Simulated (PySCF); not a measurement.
# MnBr4−: ligand-field states, part 2 of 3

PySCF 2.14.0. Atoms count from 0.

## (5) Ligand-field states: state-averaged CASSCF (angle to the S4 axis at 60°) in water

The job: settings as JSON, then the geometry in Å.

```
{"job": {"kind": "lf", "basis": {"metal": "x2c-TZVPall", "ligand": "x2c-SVPall"}, "nevpt": true, "solvent": "water", "reuse": true}, "charge": -1, "metal": "Mn", "open_shell": "d4"}
Mn     0.000000     0.000000     0.000000
Br     1.460508     1.460508     1.192500
Br    -1.460508    -1.460508     1.192500
Br    -1.460508     1.460508    -1.192500
Br     1.460508    -1.460508    -1.192500
```

With the program's defaults for keys left out, this is: state-averaged CASSCF of the metal d shell, SC-NEVPT2 on the averaged canonical orbitals, state-interaction spin-orbit coupling.

Output:

```text
basis functions 176, electrons 166, active (4e, 5o)
start from the orbitals of the previous structure
stage 1: DIIS on the effective Fock matrix, level shift 0.30
cycle   1  E = -11570.5234100221  dE = -1.157e+04  max|g| = 3.718e+00
cycle   2  E = -11572.8206416229  dE = -2.297e+00  max|g| = 6.610e-01
cycle   3  E = -11573.0710869998  dE = -2.504e-01  max|g| = 8.156e-01
cycle   4  E = -11573.3447954381  dE = -2.737e-01  max|g| = 1.345e-01
cycle   5  E = -11573.4142981079  dE = -6.950e-02  max|g| = 1.391e-01
cycle   6  E = -11573.3795503227  dE =  3.475e-02  max|g| = 1.858e-01
cycle   7  E = -11573.2877183323  dE =  9.183e-02  max|g| = 3.833e-01
cycle   8  E = -11572.9283392989  dE =  3.594e-01  max|g| = 8.381e-01
cycle   9  E = -11572.5648495575  dE =  3.635e-01  max|g| = 1.104e+00
cycle  10  E = -11572.2510353521  dE =  3.138e-01  max|g| = 1.287e+00
cycle  11  E = -11571.9967133197  dE =  2.543e-01  max|g| = 1.129e+00
cycle  12  E = -11572.0516314030  dE = -5.492e-02  max|g| = 8.947e-01
cycle  13  E = -11572.0309574558  dE =  2.067e-02  max|g| = 9.137e-01
cycle  14  E = -11571.8221319369  dE =  2.088e-01  max|g| = 1.056e+00
cycle  15  E = -11571.4460386276  dE =  3.761e-01  max|g| = 1.373e+00
stage 2: quasi-Newton rotations from the point of smallest gradient
cycle  17  E = -11573.4585779234  dE = -1.138e-01  max|g| = 4.349e-02
cycle  18  E = -11573.4697923169  dE = -1.121e-02  max|g| = 1.928e-02
cycle  19  E = -11573.4714176715  dE = -1.625e-03  max|g| = 1.010e-02
cycle  20  E = -11573.4714700699  dE = -5.240e-05  max|g| = 1.038e-02
cycle  21  E = -11573.4715901814  dE = -1.201e-04  max|g| = 1.065e-03
cycle  22  E = -11573.4715930980  dE = -2.917e-06  max|g| = 2.439e-04
cycle  23  E = -11573.4715934115  dE = -3.135e-07  max|g| = 8.189e-05
cycle  24  E = -11573.4715934343  dE = -2.286e-08  max|g| = 2.943e-05
cycle  25  E = -11573.4715934374  dE = -3.036e-09  max|g| = 1.029e-05
cycle  26  E = -11573.4715934376  dE = -2.237e-10  max|g| = 1.836e-06
converged average energy = -11573.4715934376

 mult deg   label        CASSCF/cm-1   NEVPT2/cm-1
   5   1   5B2                 0.0           0.0
   5   2   5E               3663.2        4945.6
   5   1   5B1              7775.1       11152.9
   5   1   5A1              8759.4       12202.9
   3   2   3E              18820.9       15753.1
   1   1   1A1             25448.8       18884.0
   3   1   3A2             20438.3       19442.2
   3   2   3E              21326.2       19525.9
   3   1   3B2             20403.4       19561.2
   3   1   3A2             21781.6       19757.3
   3   1   3A1             22921.3       22154.8
   3   1   3B2             25207.1       22831.8
   3   1   3A2             24978.2       23630.8
   1   2   1E              27601.8       23858.6
   3   2   3E              23880.8       23999.1
   3   2   3E              26192.4       25032.5
   3   2   3E              25609.5       25587.6
   3   1   3B1             25459.0       26326.3
   1   1   1A2             29908.1       27357.9
   3   2   3E              27954.5       27509.0
   3   1   3B2             28459.3       28268.7
   1   1   1B2             29741.4       28517.6
   3   1   3B1             28316.9       28782.1
   1   1   1A1             31747.8       29076.6
   3   1   3A2             28309.3       29538.5
   1   1   1B1             32100.5       29585.6
   3   1   3A1             29960.5       31140.7
   1   2   1E              31969.3       31309.8
   3   1   3B1             30659.7       31372.9
   3   2   3E              30181.4       31861.5
   3   1   3B2             35226.6       31996.1
   3   2   3E              35653.5       32611.2
   3   1   3A1             32234.0       33057.7
   1   1   1A2             34514.9       33190.5
   1   2   1E              34309.3       33833.5
   1   1   1B2             35395.3       35177.7
   3   2   3E              33305.8       35312.7
   1   1   1A1             35892.7       35832.5
   1   1   1B1             35245.6       36003.3
   1   2   1E              36574.2       36449.3
   3   1   3B1             38578.6       36745.0
   3   1   3A2             34691.0       36862.5
   3   1   3A1             38500.8       36917.0
   1   2   1E              38662.9       37712.0
   1   1   1B2             39312.6       38225.1
   1   1   1A1             37689.4       38587.8
   1   2   1E              41395.9       39376.7
   1   1   1B1             38494.7       39755.3
   1   1   1A1             42182.1       39902.5
   1   1   1B2             41927.8       40068.6
   1   1   1A1             44498.5       42727.4
   1   1   1B1             45618.8       43353.5
   1   1   1A2             48368.0       44852.3
   1   2   1E              49256.2       46494.9
   1   2   1E              50398.8       46950.3
   1   1   1B1             49334.8       47279.7
   3   1   3A2             54933.3       47562.5
   1   1   1B2             50249.4       47585.7
   3   1   3B1             55120.7       48462.2
   3   2   3E              55455.6       48716.5

spin-orbit levels / cm-1
      0.00  x1  5B2 1.00
      0.02  x1  5B2 1.00
     10.06  x2  5B2 1.00
     13.42  x1  5B2 1.00
   4890.85  x2  5E 1.00
   4905.08  x1  5E 1.00
   4927.35  x1  5E 1.00
   4945.98  x2  5E 1.00
   4972.94  x1  5E 1.00
   4981.91  x1  5E 1.00
   5014.59  x2  5E 1.00
  11167.01  x2  5B1 1.00
  11168.53  x2  5B1 1.00
  11169.03  x1  5B1 1.00
  12217.34  x1  5A1 1.00
  12217.35  x1  5A1 1.00
  12220.44  x2  5A1 1.00
  12221.48  x1  5A1 1.00
  15647.32  x1  3E 0.98
  15739.34  x1  3E 1.00
  15770.63  x2  3E 1.00
  15791.91  x1  3E 1.00
  15805.52  x1  3E 1.00
  18838.34  x1  1A1 0.83 3A2 0.11 3A2 0.04
  19448.79  x2  3A2 0.97
  19497.29  x1  3E 0.67 3A2 0.19 3A2 0.12
  19500.60  x2  3E 0.75 3B2 0.21
  19519.20  x1  3E 0.78 3B2 0.22
  19522.50  x1  3E 1.00
  19531.89  x1  3E 1.00
```

It took 42 s on 1 thread of Arm Neoverse N1, shared host; peak memory 0.55 GiB.

From this job:

```
             quantity     value
spin-orbit constant ζ  250 cm⁻¹
```

Powder susceptibility:

```
T (K)  χT (cm³ K/mol)  μ(eff)
    2           2.197    4.19
   20           2.901    4.82
  100           2.956    4.86
  300           2.975    4.88
```

## (6) Ligand-field states: state-averaged CASSCF (angle to the S4 axis at 65°) in water

The job: settings as JSON, then the geometry in Å.

```
{"job": {"kind": "lf", "basis": {"metal": "x2c-TZVPall", "ligand": "x2c-SVPall"}, "nevpt": true, "solvent": "water", "reuse": true}, "charge": -1, "metal": "Mn", "open_shell": "d4"}
Mn     0.000000     0.000000     0.000000
Br     1.528442     1.528442     1.007945
Br    -1.528442    -1.528442     1.007945
Br    -1.528442     1.528442    -1.007945
Br     1.528442    -1.528442    -1.007945
```

Level: state-averaged CASSCF of the metal d shell, SC-NEVPT2 on the averaged canonical orbitals, state-interaction spin-orbit coupling.

Output:

```text
basis functions 176, electrons 166, active (4e, 5o)
start from the orbitals of the previous structure
stage 1: DIIS on the effective Fock matrix, level shift 0.30
cycle   1  E = -11572.4101132909  dE = -1.157e+04  max|g| = 1.757e+00
cycle   2  E = -11573.1438998035  dE = -7.338e-01  max|g| = 4.130e-01
cycle   3  E = -11573.3323873168  dE = -1.885e-01  max|g| = 4.400e-01
cycle   4  E = -11573.0014924932  dE =  3.309e-01  max|g| = 7.570e-01
cycle   5  E = -11572.4879480439  dE =  5.135e-01  max|g| = 1.135e+00
cycle   6  E = -11571.4624570995  dE =  1.025e+00  max|g| = 1.642e+00
cycle   7  E = -11570.1035834104  dE =  1.359e+00  max|g| = 2.205e+00
cycle   8  E = -11568.7087706779  dE =  1.395e+00  max|g| = 2.412e+00
cycle   9  E = -11567.5922425674  dE =  1.117e+00  max|g| = 2.506e+00
cycle  10  E = -11567.8564363106  dE = -2.642e-01  max|g| = 2.557e+00
cycle  11  E = -11568.8877684050  dE = -1.031e+00  max|g| = 2.297e+00
cycle  12  E = -11570.2537313259  dE = -1.366e+00  max|g| = 1.501e+00
cycle  13  E = -11571.8213319108  dE = -1.568e+00  max|g| = 1.121e+00
cycle  14  E = -11572.6638764652  dE = -8.425e-01  max|g| = 7.191e-01
cycle  15  E = -11573.0224694557  dE = -3.586e-01  max|g| = 4.998e-01
stage 2: quasi-Newton rotations from the point of smallest gradient
cycle  17  E = -11573.3493852259  dE = -2.055e-01  max|g| = 3.354e-01
cycle  18  E = -11573.4281893524  dE = -7.880e-02  max|g| = 1.752e-01
cycle  20  E = -11573.4443861778  dE = -1.620e-02  max|g| = 1.878e-01
cycle  21  E = -11573.4619497552  dE = -1.756e-02  max|g| = 2.028e-02
cycle  22  E = -11573.4627939526  dE = -8.442e-04  max|g| = 6.447e-03
cycle  23  E = -11573.4629772012  dE = -1.832e-04  max|g| = 3.702e-03
cycle  24  E = -11573.4630036524  dE = -2.645e-05  max|g| = 6.055e-04
cycle  25  E = -11573.4630051341  dE = -1.482e-06  max|g| = 1.814e-04
cycle  26  E = -11573.4630053640  dE = -2.299e-07  max|g| = 9.276e-05
cycle  27  E = -11573.4630053835  dE = -1.959e-08  max|g| = 2.892e-05
cycle  28  E = -11573.4630053862  dE = -2.681e-09  max|g| = 7.598e-06
converged average energy = -11573.4630053862

 mult deg   label        CASSCF/cm-1   NEVPT2/cm-1
   5   1   5B2                 0.0           0.0
   5   2   5E               7406.3        9944.1
   5   1   5B1              9856.2       14117.8
   5   1   5A1             11779.7       16235.1
   3   2   3E              20151.7       17535.8
   3   1   3B2             21106.9       20351.3
   3   1   3A2             21495.6       20799.2
   3   2   3E              23233.9       21242.6
   1   1   1A1             27597.3       21999.6
   3   1   3A1             23622.2       22594.7
   3   1   3A2             24655.8       23263.2
   3   1   3B2             26584.4       24420.8
   3   1   3A2             26472.3       25692.3
   1   2   1E              28991.9       25760.9
   3   2   3E              26236.5       26078.1
   3   2   3E              27317.0       28798.2
   3   1   3B1             28031.2       28811.7
   1   1   1B2             30384.4       29237.2
   1   1   1A1             32443.4       29415.5
   3   2   3E              29148.5       29571.9
   1   1   1B1             33355.6       30869.3
   3   2   3E              30708.9       30985.9
   3   1   3B1             30307.9       32325.5
   3   1   3B2             31501.6       32488.3
   3   1   3A2             30619.0       32685.6
   1   1   1A2             33892.2       32808.7
   1   2   1E              34431.1       33772.2
   1   1   1A2             35778.9       34591.2
   3   1   3A1             32513.2       34816.6
   3   1   3B1             34185.7       35868.4
   1   2   1E              35770.9       35868.7
   3   1   3B2             38240.9       36178.1
   3   1   3A1             34691.4       36448.1
   3   2   3E              33662.0       36586.8
   3   2   3E              38594.5       36630.4
   1   1   1B2             37766.3       37681.1
   1   1   1B1             37219.4       38106.7
   1   2   1E              40407.3       38499.5
   3   2   3E              36438.3       39276.3
   1   1   1B2             41161.4       40190.7
   3   1   3A2             38111.0       40536.2
   1   1   1A1             40467.6       40564.8
   1   1   1A1             38738.8       40589.9
   3   1   3A1             41160.4       40694.7
   3   1   3B1             41644.8       40832.0
   1   2   1E              39492.7       40854.1
   1   1   1B1             41234.9       43077.4
   1   1   1A1             44102.6       43511.2
   1   2   1E              44827.5       44772.7
   1   1   1B1             47249.7       45351.2
   1   1   1B2             45774.3       45779.9
   1   1   1A1             47087.7       45801.5
   1   1   1A2             49843.9       47183.0
   1   2   1E              51279.9       49603.3
   3   1   3A2             55704.0       49735.4
   3   2   3E              56447.8       50527.0
   1   2   1E              53870.0       51261.0
   1   1   1B2             53217.9       51280.3
   3   1   3B1             58394.2       53125.2
   1   1   1B1             54571.8       54784.7

spin-orbit levels / cm-1
      0.00  x1  5B2 1.00
      0.02  x1  5B2 1.00
      8.84  x2  5B2 1.00
     11.78  x1  5B2 1.00
   9869.86  x2  5E 1.00
   9888.38  x1  5E 1.00
   9913.91  x1  5E 1.00
   9937.81  x2  5E 1.00
   9970.64  x1  5E 1.00
   9983.78  x1  5E 1.00
  10023.30  x2  5E 1.00
  14128.52  x2  5B1 1.00
  14133.22  x2  5B1 1.00
  14134.78  x1  5B1 1.00
  16247.02  x1  5A1 1.00
  16247.04  x1  5A1 1.00
  16250.90  x2  5A1 1.00
  16252.20  x1  5A1 1.00
  17482.51  x1  3E 0.99
  17541.12  x1  3E 1.00
  17547.69  x1  3E 1.00
  17552.15  x2  3E 1.00
  17557.84  x1  3E 1.00
  20352.03  x2  3B2 1.00
  20366.53  x1  3B2 1.00
  20796.93  x2  3A2 0.99
  20803.10  x1  3A2 0.97
  21220.73  x1  3E 0.96
  21235.23  x1  3E 0.99
  21241.66  x2  3E 0.98
```

It took 44 s on 1 thread of Arm Neoverse N1, shared host; peak memory 0.54 GiB.

From this job:

```
             quantity     value
spin-orbit constant ζ  252 cm⁻¹
```

Powder susceptibility:

```
T (K)  χT (cm³ K/mol)  μ(eff)
    2           2.259    4.25
   20           2.933    4.84
  100           2.973    4.88
  300           2.986    4.89
```

## (7) Ligand-field states: state-averaged CASSCF (angle to the S4 axis at 72°) in water

The job: settings as JSON, then the geometry in Å.

```
{"job": {"kind": "lf", "basis": {"metal": "x2c-TZVPall", "ligand": "x2c-SVPall"}, "nevpt": true, "solvent": "water", "reuse": true}, "charge": -1, "metal": "Mn", "open_shell": "d4"}
Mn     0.000000     0.000000     0.000000
Br     1.603909     1.603909     0.737006
Br    -1.603909    -1.603909     0.737006
Br    -1.603909     1.603909    -0.737006
Br     1.603909    -1.603909    -0.737006
```

With the program's defaults for keys left out, this is: state-averaged CASSCF of the metal d shell, SC-NEVPT2 on the averaged canonical orbitals, state-interaction spin-orbit coupling.

Output:

```text
basis functions 176, electrons 166, active (4e, 5o)
start from the orbitals of the previous structure
stage 1: DIIS on the effective Fock matrix, level shift 0.30
cycle   1  E = -11571.5377309714  dE = -1.157e+04  max|g| = 2.049e+00
cycle   2  E = -11573.1019523693  dE = -1.564e+00  max|g| = 4.620e-01
cycle   3  E = -11573.3385478300  dE = -2.366e-01  max|g| = 3.125e-01
cycle   4  E = -11572.6025710906  dE =  7.360e-01  max|g| = 9.641e-01
cycle   5  E = -11571.1919617967  dE =  1.411e+00  max|g| = 1.814e+00
cycle   6  E = -11569.0932551025  dE =  2.099e+00  max|g| = 2.373e+00
cycle   7  E = -11566.6424503346  dE =  2.451e+00  max|g| = 2.493e+00
cycle   8  E = -11566.1310340921  dE =  5.114e-01  max|g| = 2.332e+00
cycle   9  E = -11565.9756378720  dE =  1.554e-01  max|g| = 2.369e+00
cycle  10  E = -11565.9498830446  dE =  2.575e-02  max|g| = 2.405e+00
cycle  11  E = -11565.9766309789  dE = -2.675e-02  max|g| = 2.415e+00
cycle  12  E = -11566.2435425265  dE = -2.669e-01  max|g| = 2.359e+00
cycle  13  E = -11566.4481832174  dE = -2.046e-01  max|g| = 2.416e+00
cycle  14  E = -11568.2382795426  dE = -1.790e+00  max|g| = 2.244e+00
cycle  15  E = -11571.2063296640  dE = -2.968e+00  max|g| = 1.527e+00
stage 2: quasi-Newton rotations from the point of smallest gradient
cycle  18  E = -11573.4022947517  dE = -6.375e-02  max|g| = 1.126e-01
cycle  19  E = -11573.4273578173  dE = -2.506e-02  max|g| = 1.063e-01
cycle  20  E = -11573.4441740128  dE = -1.682e-02  max|g| = 2.897e-02
cycle  21  E = -11573.4457831246  dE = -1.609e-03  max|g| = 8.718e-03
cycle  22  E = -11573.4458926616  dE = -1.095e-04  max|g| = 3.245e-03
cycle  23  E = -11573.4458993685  dE = -6.707e-06  max|g| = 7.272e-04
cycle  24  E = -11573.4459000682  dE = -6.997e-07  max|g| = 2.317e-04
cycle  25  E = -11573.4459001347  dE = -6.649e-08  max|g| = 5.060e-05
cycle  26  E = -11573.4459001396  dE = -4.895e-09  max|g| = 1.565e-05
cycle  27  E = -11573.4459001403  dE = -6.894e-10  max|g| = 4.771e-06
converged average energy = -11573.4459001403

 mult deg   label        CASSCF/cm-1   NEVPT2/cm-1
   5   1   5B2                 0.0           0.0
   5   2   5E              12723.2       17009.6
   5   1   5B1             12898.1       18412.6
   3   2   3E              21535.0       19654.2
   3   1   3B2             21711.0       20858.3
   3   1   3A2             22206.6       21381.3
   5   1   5A1             16063.9       22022.1
   3   2   3E              25158.6       23142.0
   3   1   3A1             24506.7       23199.7
   3   1   3A2             26873.0       25127.3
   3   1   3B2             27730.3       25356.7
   3   2   3E              27345.8       26197.0
   1   1   1A1             30090.0       26378.0
   1   2   1E              30591.2       28179.2
   1   1   1A1             33663.2       29583.9
   1   1   1B2             31152.0       29990.8
   3   1   3B1             30703.3       30720.7
   3   1   3A2             30617.2       32262.6
   1   1   1B1             34985.8       32535.4
   3   2   3E              31479.1       34498.6
   1   2   1E              35886.2       34578.6
   3   2   3E              33263.2       35220.7
   1   1   1A2             37336.8       35822.3
   3   2   3E              34860.8       36541.8
   3   1   3A2             34193.3       37219.3
   3   1   3B1             33380.1       37566.9
   1   2   1E              38844.9       38627.5
   3   1   3B2             36139.7       39138.9
   1   1   1B2             40516.4       39406.0
   1   1   1B1             39423.9       39663.3
   3   1   3A1             36198.6       39975.8
   1   1   1A1             39503.4       40169.3
   1   1   1A2             39580.7       40720.0
   3   1   3B1             38531.7       41042.4
   3   1   3A1             38183.8       41320.5
   3   2   3E              37361.5       41492.3
   3   2   3E              43102.7       42828.7
   1   2   1E              43699.5       43125.3
   3   1   3B2             43335.0       43186.1
   1   1   1A1             43101.4       43245.1
   3   1   3A2             42287.8       43737.3
   1   1   1B2             43620.5       44147.3
   1   2   1E              42331.7       44230.7
   3   2   3E              42176.1       45770.9
   3   1   3A1             45060.4       46224.8
   1   1   1B1             44777.9       47148.5
   3   1   3B1             46604.9       47374.0
   1   1   1B1             49804.4       49780.8
   1   1   1A2             52199.4       50881.2
   1   1   1A1             50686.7       52013.6
   1   1   1A1             51035.8       52040.2
   1   2   1E              50352.6       52224.2
   1   1   1B2             51500.0       53529.9
   1   2   1E              54091.5       53762.8
   1   1   1B2             56837.0       54987.3
   3   1   3A2             58115.9       55596.7
   3   2   3E              59160.0       55652.6
   1   2   1E              58706.5       56908.4
   3   1   3B2             65221.4       61493.5
   3   1   3B1             64357.3       61802.8

spin-orbit levels / cm-1
      0.00  x1  5B2 1.00
      0.02  x1  5B2 1.00
      7.93  x2  5B2 1.00
     10.56  x1  5B2 1.00
  16900.35  x2  5E 1.00
  16920.31  x1  5E 0.99
  16952.01  x1  5E 0.99
  16982.06  x2  5E 0.98
  17019.65  x1  5E 0.97
  17057.65  x1  5E 1.00
  17107.99  x2  5E 0.99
  18427.18  x1  5B1 0.99
  18427.40  x1  5B1 0.99
  18443.63  x2  5B1 0.98
  18448.83  x1  5B1 0.97
  19628.44  x1  3E 1.00
  19648.35  x1  3E 1.00
  19654.22  x1  3E 0.99
  19672.46  x2  3E 1.00
  19694.38  x1  3E 1.00
  20862.03  x2  3B2 1.00
  20875.12  x1  3B2 1.00
  21370.68  x2  3A2 0.98
  21379.13  x1  3A2 0.98
  22030.01  x1  5A1 1.00
  22030.07  x1  5A1 1.00
  22044.63  x2  5A1 0.98
  22049.10  x1  5A1 0.97
  23000.61  x1  3E 0.96
  23074.57  x1  3E 0.87 3A1 0.13
```

Wall time 43 s (1 thread of Arm Neoverse N1, shared host); peak memory 0.55 GiB.

Warnings kept with the result: strongly covalent, metal-shell active space is small for this complex.

In short:

```
             quantity     value
spin-orbit constant ζ  255 cm⁻¹
```

Powder susceptibility:

```
T (K)  χT (cm³ K/mol)  μ(eff)
    2           2.314    4.30
   20           2.954    4.86
  100           2.985    4.89
  300           2.994    4.89
```

[end of part 2 of 3]
